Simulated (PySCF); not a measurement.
# TMS (C4H12Si): NMR shifts at several levels of theory, part 2 of 2

PySCF 2.14.0. Atoms count from 0.

### Step 8. Shielding tensors: wB97X/def2-TZVP

What the job is given:

```
{"job": {"kind": "nmr", "xc": "wB97X", "basis": "def2-TZVP", "pop": false}, "charge": 0, "multiplicity": 1}
C     -0.406572    -1.213421    -1.419378
Si    -0.001168    -0.000673    -0.001754
C      0.008130     1.785545    -0.675355
C     -1.319794    -0.154927     1.370252
C      1.716091    -0.415535     0.721562
H     -1.379676    -1.003559    -1.853159
H     -0.418731    -2.241638    -1.070248
H      0.327027    -1.147965    -2.217335
H      0.242457     2.501867     0.106393
H     -0.958122     2.057909    -1.089187
H      0.746490     1.907664    -1.462097
H     -2.312057     0.075313     0.994143
H     -1.350945    -1.160472     1.779082
H     -1.116988     0.525824     2.191677
H      1.746276    -1.426357     1.117085
H      2.493128    -0.336762    -0.032799
H      1.977455     0.259220     1.531210
```

With the program's defaults for keys left out, this is: GIAO wB97X/def2-TZVP NMR shielding, non-relativistic, gas phase.

The program printed:

```text
coarse grid: 13408 points
cycle   1  E = -449.1879570402  dE =  1.597e-01  |g| = 3.497e-01  |ddm| = 2.711e+00
cycle   2  E = -449.2105006465  dE = -2.254e-02  |g| = 2.081e-01  |ddm| = 4.040e-01
cycle   3  E = -449.2202980635  dE = -9.797e-03  |g| = 2.419e-02  |ddm| = 1.364e-01
cycle   4  E = -449.2205239979  dE = -2.259e-04  |g| = 3.016e-03  |ddm| = 3.976e-02
cycle   5  E = -449.2205271712  dE = -3.173e-06  |g| = 1.054e-03  |ddm| = 5.407e-03
final grid: 121224 points
cycle   6  E = -449.2124477202  dE = -1.245e-04  |g| = 4.861e-03  |ddm| = 4.686e-02
cycle   7  E = -449.2124511450  dE = -3.425e-06  |g| = 2.441e-03  |ddm| = 7.171e-03
cycle   8  E = -449.2124521860  dE = -1.041e-06  |g| = 4.122e-04  |ddm| = 1.639e-03
cycle   9  E = -449.2124522461  dE = -6.005e-08  |g| = 1.200e-04  |ddm| = 8.812e-04
cycle  10  E = -449.2124522499  dE = -3.875e-09  |g| = 1.759e-05  |ddm| = 1.937e-04
cycle  11  E = -449.2124522502  dE = -2.085e-10  |g| = 4.587e-06  |ddm| = 8.611e-05
converged SCF energy = -449.2124522502

GIAO shielding tensors (ppm)
atom      isotropic    diamagn.    paramagn.     s11        s22        s33       span
  0 C      191.484     245.574     -54.090    188.755    188.832    196.865      8.110
  1 Si     334.216     875.371    -541.156    333.901    334.187    334.558      0.656
  2 C      191.443     245.590     -54.147    188.686    188.791    196.852      8.165
  3 C      191.446     245.581     -54.135    188.706    188.766    196.866      8.160
  4 C      191.444     245.581     -54.137    188.676    188.790    196.865      8.190
  5 H       32.073      30.887       1.187     28.245     29.534     38.442     10.197
  6 H       32.070      30.882       1.188     28.238     29.525     38.447     10.209
  7 H       32.075      30.892       1.183     28.249     29.538     38.438     10.190
  8 H       32.077      30.900       1.178     28.252     29.541     38.440     10.188
  9 H       32.076      30.896       1.179     28.253     29.532     38.442     10.189
 10 H       32.077      30.899       1.179     28.253     29.537     38.443     10.190
 11 H       32.078      30.896       1.183     28.250     29.533     38.452     10.202
 12 H       32.073      30.891       1.182     28.247     29.528     38.445     10.198
 13 H       32.075      30.899       1.176     28.254     29.543     38.429     10.176
 14 H       32.076      30.896       1.179     28.254     29.530     38.443     10.190
 15 H       32.077      30.897       1.181     28.250     29.534     38.448     10.198
 16 H       32.079      30.903       1.176     28.256     29.545     38.437     10.181
```

It took 27 s on 1 thread, shared host.

Key values: δ C0 0.0, Si1 0.0, H5 0.00 ppm (means over like atoms).

### Step 9. Nuclear shieldings: X3LYP/def2-TZVP

The job, as its differences from that of step 8:

```diff
@@ -1,2 +1,2 @@
-{"job": {"kind": "nmr", "xc": "wB97X", "basis": "def2-TZVP", "pop": false}, "charge": 0, "multiplicity": 1}
+{"job": {"kind": "nmr", "xc": "X3LYP", "basis": "def2-TZVP", "pop": false}, "charge": 0, "multiplicity": 1}
 C     -0.406572    -1.213421    -1.419378
```

Method: GIAO X3LYP/def2-TZVP NMR shielding, non-relativistic, gas phase.

The program printed:

```text
coarse grid: 13408 points
cycle   1  E = -449.0453300126  dE = -1.970e-03  |g| = 6.798e-01  |ddm| = 2.736e+00
cycle   2  E = -449.0009921517  dE =  4.434e-02  |g| = 7.860e-01  |ddm| = 1.142e+00
cycle   3  E = -449.1605669043  dE = -1.596e-01  |g| = 2.168e-02  |ddm| = 6.745e-01
cycle   4  E = -449.1606397336  dE = -7.283e-05  |g| = 1.630e-02  |ddm| = 4.080e-02
cycle   5  E = -449.1607127923  dE = -7.306e-05  |g| = 3.180e-04  |ddm| = 1.618e-02
cycle   6  E = -449.1607128293  dE = -3.697e-08  |g| = 6.674e-05  |ddm| = 5.703e-04
final grid: 121224 points
cycle   7  E = -449.1516136219  dE = -5.175e-05  |g| = 7.345e-03  |ddm| = 4.834e-02
cycle   8  E = -449.1516081401  dE =  5.482e-06  |g| = 8.683e-03  |ddm| = 1.252e-02
cycle   9  E = -449.1516269270  dE = -1.879e-05  |g| = 1.538e-04  |ddm| = 6.413e-03
cycle  10  E = -449.1516269306  dE = -3.566e-09  |g| = 6.128e-05  |ddm| = 1.858e-04
cycle  11  E = -449.1516269312  dE = -6.273e-10  |g| = 2.400e-05  |ddm| = 5.515e-05
converged SCF energy = -449.1516269312

GIAO shielding tensors (ppm)
atom      isotropic    diamagn.    paramagn.     s11        s22        s33       span
  0 C      184.928     245.022     -60.094    181.600    181.689    191.494      9.894
  1 Si     312.786     874.116    -561.330    312.461    312.764    313.134      0.673
  2 C      184.893     245.036     -60.143    181.542    181.649    191.488      9.947
  3 C      184.898     245.031     -60.133    181.573    181.622    191.500      9.927
  4 C      184.893     245.033     -60.140    181.529    181.652    191.498      9.969
  5 H       32.087      30.876       1.211     28.469     29.702     38.089      9.620
  6 H       32.084      30.871       1.213     28.464     29.694     38.093      9.630
  7 H       32.088      30.879       1.209     28.474     29.706     38.086      9.612
  8 H       32.091      30.889       1.202     28.477     29.709     38.087      9.611
  9 H       32.089      30.885       1.204     28.478     29.700     38.089      9.611
 10 H       32.091      30.887       1.204     28.478     29.705     38.090      9.611
 11 H       32.091      30.884       1.207     28.475     29.700     38.099      9.624
 12 H       32.087      30.881       1.206     28.472     29.696     38.092      9.620
 13 H       32.088      30.887       1.201     28.478     29.711     38.076      9.597
 14 H       32.089      30.886       1.203     28.479     29.698     38.091      9.612
 15 H       32.091      30.885       1.206     28.475     29.703     38.094      9.619
 16 H       32.093      30.892       1.201     28.481     29.712     38.085      9.604
```

Wall time 20 s (1 thread, shared host).

In short: δ C0 0.0, Si1 0.0, H5 0.00 ppm (means over like atoms).

### Step 10. Nuclear shieldings: PW91/def2-TZVP

The job, as its differences from that of step 9:

```diff
@@ -1,2 +1,2 @@
-{"job": {"kind": "nmr", "xc": "X3LYP", "basis": "def2-TZVP", "pop": false}, "charge": 0, "multiplicity": 1}
+{"job": {"kind": "nmr", "xc": "PW91", "basis": "def2-TZVP", "pop": false}, "charge": 0, "multiplicity": 1}
 C     -0.406572    -1.213421    -1.419378
```

Method: GIAO PW91/def2-TZVP NMR shielding, non-relativistic, gas phase.

The program printed:

```text
coarse grid: 13408 points
cycle   1  E = -448.9685686203  dE = -2.948e-02  |g| = 8.844e-01  |ddm| = 2.788e+00
cycle   2  E = -448.6930264787  dE =  2.755e-01  |g| = 1.312e+00  |ddm| = 2.105e+00
cycle   3  E = -449.1678257827  dE = -4.748e-01  |g| = 4.902e-02  |ddm| = 1.530e+00
cycle   4  E = -449.1681513925  dE = -3.256e-04  |g| = 3.822e-02  |ddm| = 9.563e-02
cycle   5  E = -449.1685723541  dE = -4.210e-04  |g| = 8.259e-04  |ddm| = 3.935e-02
cycle   6  E = -449.1685724087  dE = -5.459e-08  |g| = 4.322e-04  |ddm| = 1.442e-03
final grid: 121224 points
cycle   7  E = -449.1536545395  dE = -6.949e-05  |g| = 1.234e-02  |ddm| = 6.427e-02
cycle   8  E = -449.1536048701  dE =  4.967e-05  |g| = 1.849e-02  |ddm| = 2.342e-02
cycle   9  E = -449.1536905194  dE = -8.565e-05  |g| = 4.073e-04  |ddm| = 1.505e-02
cycle  10  E = -449.1536905543  dE = -3.482e-08  |g| = 1.989e-04  |ddm| = 5.066e-04
cycle  11  E = -449.1536905653  dE = -1.102e-08  |g| = 3.061e-05  |ddm| = 2.007e-04
cycle  12  E = -449.1536905655  dE = -1.939e-10  |g| = 1.285e-05  |ddm| = 3.281e-05
converged SCF energy = -449.1536905655

GIAO shielding tensors (ppm)
atom      isotropic    diamagn.    paramagn.     s11        s22        s33       span
  0 C      184.798     246.511     -61.713    181.096    181.184    192.113     11.017
  1 Si     306.698     875.757    -569.059    306.361    306.680    307.054      0.694
  2 C      184.761     246.522     -61.761    181.033    181.142    192.110     11.077
  3 C      184.766     246.518     -61.752    181.062    181.114    192.124     11.062
  4 C      184.762     246.517     -61.755    181.021    181.147    192.119     11.099
  5 H       31.897      30.825       1.072     28.269     29.538     37.884      9.615
  6 H       31.894      30.821       1.074     28.263     29.531     37.888      9.625
  7 H       31.899      30.828       1.071     28.274     29.543     37.881      9.607
  8 H       31.902      30.838       1.064     28.277     29.545     37.883      9.606
  9 H       31.899      30.833       1.067     28.278     29.536     37.884      9.606
 10 H       31.902      30.836       1.066     28.278     29.542     37.885      9.607
 11 H       31.902      30.832       1.070     28.275     29.537     37.895      9.620
 12 H       31.898      30.830       1.067     28.272     29.533     37.888      9.616
 13 H       31.899      30.837       1.063     28.279     29.548     37.871      9.592
 14 H       31.900      30.835       1.065     28.279     29.535     37.886      9.607
 15 H       31.901      30.833       1.068     28.275     29.539     37.889      9.615
 16 H       31.903      30.841       1.062     28.281     29.549     37.880      9.600
```

Wall time 27 s (1 thread, shared host).

Key values: δ C0 0.0, Si1 0.0, H5 0.00 ppm (means over like atoms).

### Step 11. NMR shieldings: HF/cc-pVDZ

The job, as its differences from that of step 10:

```diff
@@ -1,2 +1,2 @@
-{"job": {"kind": "nmr", "xc": "PW91", "basis": "def2-TZVP", "pop": false}, "charge": 0, "multiplicity": 1}
+{"job": {"kind": "nmr", "xc": "HF", "basis": "cc-pVDZ", "pop": false}, "charge": 0, "multiplicity": 1}
 C     -0.406572    -1.213421    -1.419378
```

Method: GIAO HF/cc-pVDZ NMR shielding, non-relativistic, gas phase.

The program printed:

```text
final grid: 121224 points
cycle   1  E = -447.3903618705  dE =  3.924e-01  |g| = 3.289e-01  |ddm| = 6.165e+00
cycle   2  E = -447.4325261931  dE = -4.216e-02  |g| = 8.167e-02  |ddm| = 9.004e-01
cycle   3  E = -447.4358298874  dE = -3.304e-03  |g| = 1.074e-02  |ddm| = 2.953e-01
cycle   4  E = -447.4358818355  dE = -5.195e-05  |g| = 3.529e-03  |ddm| = 2.880e-02
cycle   5  E = -447.4358866840  dE = -4.848e-06  |g| = 5.266e-04  |ddm| = 1.331e-02
cycle   6  E = -447.4358868758  dE = -1.919e-07  |g| = 9.405e-05  |ddm| = 2.515e-03
cycle   7  E = -447.4358868819  dE = -6.105e-09  |g| = 1.478e-05  |ddm| = 4.605e-04
cycle   8  E = -447.4358868820  dE = -1.112e-10  |g| = 4.500e-06  |ddm| = 5.772e-05
converged SCF energy = -447.4358868820

GIAO shielding tensors (ppm)
atom      isotropic    diamagn.    paramagn.     s11        s22        s33       span
  0 C      204.740     245.224     -40.485    202.836    202.919    208.464      5.628
  1 Si     456.456     882.547    -426.090    456.253    456.429    456.687      0.434
  2 C      204.701     245.238     -40.537    202.775    202.870    208.458      5.683
  3 C      204.702     245.221     -40.518    202.795    202.844    208.468      5.672
  4 C      204.700     245.227     -40.527    202.763    202.871    208.467      5.704
  5 H       32.239      31.154       1.086     28.022     29.417     39.279     11.257
  6 H       32.236      31.150       1.086     28.016     29.409     39.283     11.267
  7 H       32.241      31.159       1.082     28.026     29.420     39.276     11.250
  8 H       32.243      31.172       1.071     28.028     29.423     39.278     11.250
  9 H       32.242      31.164       1.077     28.031     29.415     39.279     11.248
 10 H       32.244      31.168       1.076     28.031     29.420     39.280     11.249
 11 H       32.244      31.163       1.082     28.029     29.415     39.289     11.260
 12 H       32.240      31.159       1.081     28.025     29.411     39.282     11.257
 13 H       32.241      31.169       1.072     28.030     29.425     39.267     11.237
 14 H       32.242      31.166       1.076     28.032     29.412     39.281     11.249
 15 H       32.244      31.166       1.078     28.028     29.418     39.285     11.257
 16 H       32.245      31.175       1.070     28.032     29.426     39.276     11.243
```

Wall time 3.8 s (1 thread, shared host).

Key values: δ C0 0.0, Si1 0.0, H5 0.00 ppm (means over like atoms).

### Step 12. NMR shieldings: LDA/cc-pVDZ

The job, as its differences from that of step 11:

```diff
@@ -1,2 +1,2 @@
-{"job": {"kind": "nmr", "xc": "HF", "basis": "cc-pVDZ", "pop": false}, "charge": 0, "multiplicity": 1}
+{"job": {"kind": "nmr", "xc": "LDA", "basis": "cc-pVDZ", "pop": false}, "charge": 0, "multiplicity": 1}
 C     -0.406572    -1.213421    -1.419378
```

Method: GIAO LDA/cc-pVDZ NMR shielding, non-relativistic, gas phase.

The program printed:

```text
coarse grid: 13408 points
cycle   1  E = -446.2554407039  dE =  4.370e-02  |g| = 8.431e-01  |ddm| = 7.327e+00
cycle   2  E = -445.9990553368  dE =  2.564e-01  |g| = 1.255e+00  |ddm| = 3.745e+00
cycle   3  E = -446.4484964825  dE = -4.494e-01  |g| = 2.890e-02  |ddm| = 2.208e+00
cycle   4  E = -446.4486556548  dE = -1.592e-04  |g| = 1.953e-02  |ddm| = 1.200e-01
cycle   5  E = -446.4487793256  dE = -1.237e-04  |g| = 7.662e-04  |ddm| = 5.601e-02
cycle   6  E = -446.4487794696  dE = -1.441e-07  |g| = 2.281e-04  |ddm| = 1.672e-03
final grid: 121224 points
cycle   7  E = -446.4575263082  dE = -1.424e-05  |g| = 5.436e-03  |ddm| = 4.038e-02
cycle   8  E = -446.4575159123  dE =  1.040e-05  |g| = 8.239e-03  |ddm| = 2.371e-02
cycle   9  E = -446.4575339736  dE = -1.806e-05  |g| = 1.845e-04  |ddm| = 1.461e-02
cycle  10  E = -446.4575339815  dE = -7.910e-09  |g| = 8.910e-05  |ddm| = 5.816e-04
cycle  11  E = -446.4575339838  dE = -2.282e-09  |g| = 1.788e-05  |ddm| = 2.130e-04
cycle  12  E = -446.4575339839  dE = -8.197e-11  |g| = 4.950e-06  |ddm| = 4.094e-05
converged SCF energy = -446.4575339839

GIAO shielding tensors (ppm)
atom      isotropic    diamagn.    paramagn.     s11        s22        s33       span
  0 C      196.867     245.308     -48.441    193.503    193.600    203.498      9.995
  1 Si     397.868     889.097    -491.229    397.614    397.852    398.138      0.523
  2 C      196.820     245.316     -48.496    193.434    193.537    203.489     10.054
  3 C      196.826     245.299     -48.473    193.461    193.515    203.502     10.041
  4 C      196.821     245.303     -48.482    193.419    193.544    203.499     10.080
  5 H       31.260      30.073       1.187     27.264     28.627     37.889     10.625
  6 H       31.258      30.071       1.187     27.259     28.620     37.894     10.636
  7 H       31.262      30.078       1.184     27.269     28.631     37.887     10.617
  8 H       31.265      30.090       1.175     27.272     28.633     37.889     10.618
  9 H       31.262      30.083       1.179     27.273     28.625     37.889     10.615
 10 H       31.264      30.086       1.179     27.273     28.630     37.890     10.617
 11 H       31.265      30.081       1.184     27.270     28.625     37.900     10.630
 12 H       31.261      30.078       1.182     27.267     28.622     37.893     10.626
 13 H       31.262      30.086       1.176     27.273     28.636     37.877     10.604
 14 H       31.263      30.084       1.178     27.274     28.623     37.891     10.616
 15 H       31.264      30.083       1.180     27.269     28.628     37.895     10.625
 16 H       31.266      30.092       1.175     27.276     28.637     37.887     10.611
```

It took 9.9 s on 1 thread, shared host.

Key values: δ C0 0.0, Si1 0.0, H5 0.00 ppm (means over like atoms).

### Step 13. Run by run: NMR shifts

Isotropic shieldings (ppm), means over like atoms, with basis size and wall time:

```tsv
run	C0	H5	Si1	functions	time
wB97X-D/def2-TZVP	189.2	32.07	329.2	233	26 s
LC-wPBE/def2-TZVP	193.6	32.01	335.2	233	34 s
HSE06/def2-TZVP	188.6	31.95	326.2	233	38 s
revPBE/def2-TZVP	185.9	32.01	317.4	233	27 s
OLYP/def2-TZVP	186.7	32.02	327.8	233	29 s
HCTH407/def2-TZVP	185.9	31.96	326.1	233	27 s
wB97X/def2-TZVP	191.5	32.08	334.2	233	27 s
X3LYP/def2-TZVP	184.9	32.09	312.8	233	20 s
PW91/def2-TZVP	184.8	31.90	306.7	233	27 s
HF/cc-pVDZ	204.7	32.24	456.5	134	3.8 s
LDA/cc-pVDZ	196.8	31.26	397.9	134	9.9 s
```

### Step 14. Summary of results

What follows sums up all 2 parts.

| quantity | value |
| --- | --- |
| shieldings of C, H, Si (wB97X-D/def2-TZVP, a mean where the table joins atoms) | C0 189.2, H5 32.1, Si1 329.2 ppm |
| range of the shielding of Si1 | 306.7 to 456.5 ppm |

What this shows: Single values in the summary come from the first run of each kind that ended normally (wB97X-D/def2-TZVP), which need not be the best level. In ppm, Si1 moves most: its shielding spreads over 149.8 ppm, from 306.7 (PW91/def2-TZVP) to 456.5 (HF/cc-pVDZ).
